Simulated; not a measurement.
# SiH2 (SMILES [SiH2]): B2PLYP/3-21G

What is the electronic atomisation energy of SiH2 at B2PLYP/3-21G? 

The calculation is run with an electronic-structure code.

61 further runs of the same task are left out: 61 set aside as unsound or not needed.

### Step 1. Starting point

SiH2 has 3 atoms, charge 0, and is taken as a singlet. As SMILES, `[SiH2]`. The shape is that of a PBE0-D4/def2-TZVP optimisation.

Bond lengths: Si1–H2 1.525 Å, Si1–H3 1.525 Å. Angles: H2–Si1–H3 91.2°.

### Step 2. The energy at B2PLYP/3-21G

Input file job.yaml:

```yaml
crystal:
  periodic: [false, false, false]
  atoms:
    - {symbol: Si, position_ang: [-0.491200, 0.468600, -0.213600]}
    - {symbol: H, position_ang: [0.840300, 0.578600, 0.522500]}
    - {symbol: H, position_ang: [-0.349100, -1.047200, -0.308900]}
basis:
  gaussian: {orbitals: 3-21G.json}
hamiltonian: {xc: {name: B2PLYP}}
correlation: {frozen_orbitals: {H: 0, Si: 5}}
accuracy: high
```

The basis set 3-21G is read from a file made from the Basis Set Exchange's data (not shown).

Launch:

```sh
$ dft run job.yaml --threads 1 --pin off --max-ram 2610MiB --events-out events.jsonl --progress --plain --runs-dir runs
```

Standard output:

```text
Warning: RAYON_NUM_THREADS=1 ignored (pool sized by the plan → 1); use --threads N
Functional definition: B2PLYP
  name "B2PLYP"
  parameter a = 0.53
  parameter c = 0.27
  exchange = (1 - a)*b88_x + a*exact_x
  correlation = (1 - c)*lyp_c + c*(mp2_os + mp2_ss)
330 factors; integrals over basis functions are off by at most 2.8e-9 eV
mean field evaluation 1: about -7861.4738 eV, gradient 3.5e0 eV
mean field evaluation 2: about -7861.4709 eV, gradient 3.5e0 eV
mean field evaluation 4: about -7861.5308 eV, gradient 2.1e-1 eV
mean field evaluation 8: about -7861.5310 eV, gradient 2.8e-4 eV
mean field evaluation 16: about -7861.5310 eV, gradient 4.5e-8 eV
mean field -7861.53097262 eV, -288.9059345067 hartree, gradient 4.5e-8 eV, S^2 0.000000; 0 other end points of the search recorded, 0 dependent functions left out; unrestricted orbitals would lower it
5 core orbitals not correlated: weight in the atoms' cores, before any rotation towards them, 1.000 or more for the frozen orbitals, at most 0.000 for the correlated occupied ones
reference -7861.53098982 eV, -288.9059351389 hartree; 3, 3 occupied and 9, 9 virtual orbitals, 330 factors
second order -1.58530858 eV of doubles, -0.00000000 eV of singles
Total energy: -7861.95902314 eV, -288.9216650731 hartree
```

Wall time 0.89 s (1 thread of Arm Neoverse V1, shared host).

### Step 3. The H atom

Input file run.yaml:

```yaml
basis:
  gaussian: {orbitals: 3-21G.json}
crystal:
  periodic: [false, false, false]
  atoms:
    - {symbol: H, position_ang: [0.000000, 0.000000, 0.000000]}
magnetization: {spin_polarized: true, initial_magnetization: 1}
correlation: {frozen_orbitals: {H: 0}}
accuracy: high
hamiltonian: {xc: {name: B2PLYP}}
```

The basis set 3-21G is read from a file made from the Basis Set Exchange's data (not shown).

Run the same way, it converges to -0.49431 Eh (log not shown).

### Step 4. The Si atom, same level

Input file molecule.yaml:

```yaml
crystal:
  periodic: [false, false, false]
  atoms:
    - symbol: Si
      position_ang: [0.000000, 0.000000, 0.000000]
basis:
  gaussian: {orbitals: 3-21G.json}
magnetization: {spin_polarized: true, initial_magnetization: 2}
hamiltonian: {xc: {name: B2PLYP}}
correlation: {frozen_orbitals: {Si: 5}}
accuracy: high
```

The basis set 3-21G is read from a file made from the Basis Set Exchange's data (not shown).

Run the same way, it converges to -287.72223 Eh (log not shown).

### Step 5. Summary of results

Level: B2PLYP/3-21G, 5 core orbitals frozen.

| quantity | value |
| --- | --- |
| molecule: total energy | -288.92167 Eh |
| H atom: total energy | -0.49431 Eh |
| H atom: ⟨S²⟩ | 0.750 |
| Si atom: total energy | -287.72223 Eh |
| Si atom: ⟨S²⟩ | 2.000 |
| electronic atomisation energy | 5.736 eV |

What this shows: Taking the molecule apart into free atoms costs 5.74 eV (553 kJ/mol), before zero-point energy and without spin-orbit coupling. The basis has no polarisation functions, which makes bonds too weak. The restricted solution (molecule) is unstable to spin breaking: an unrestricted one lies lower.
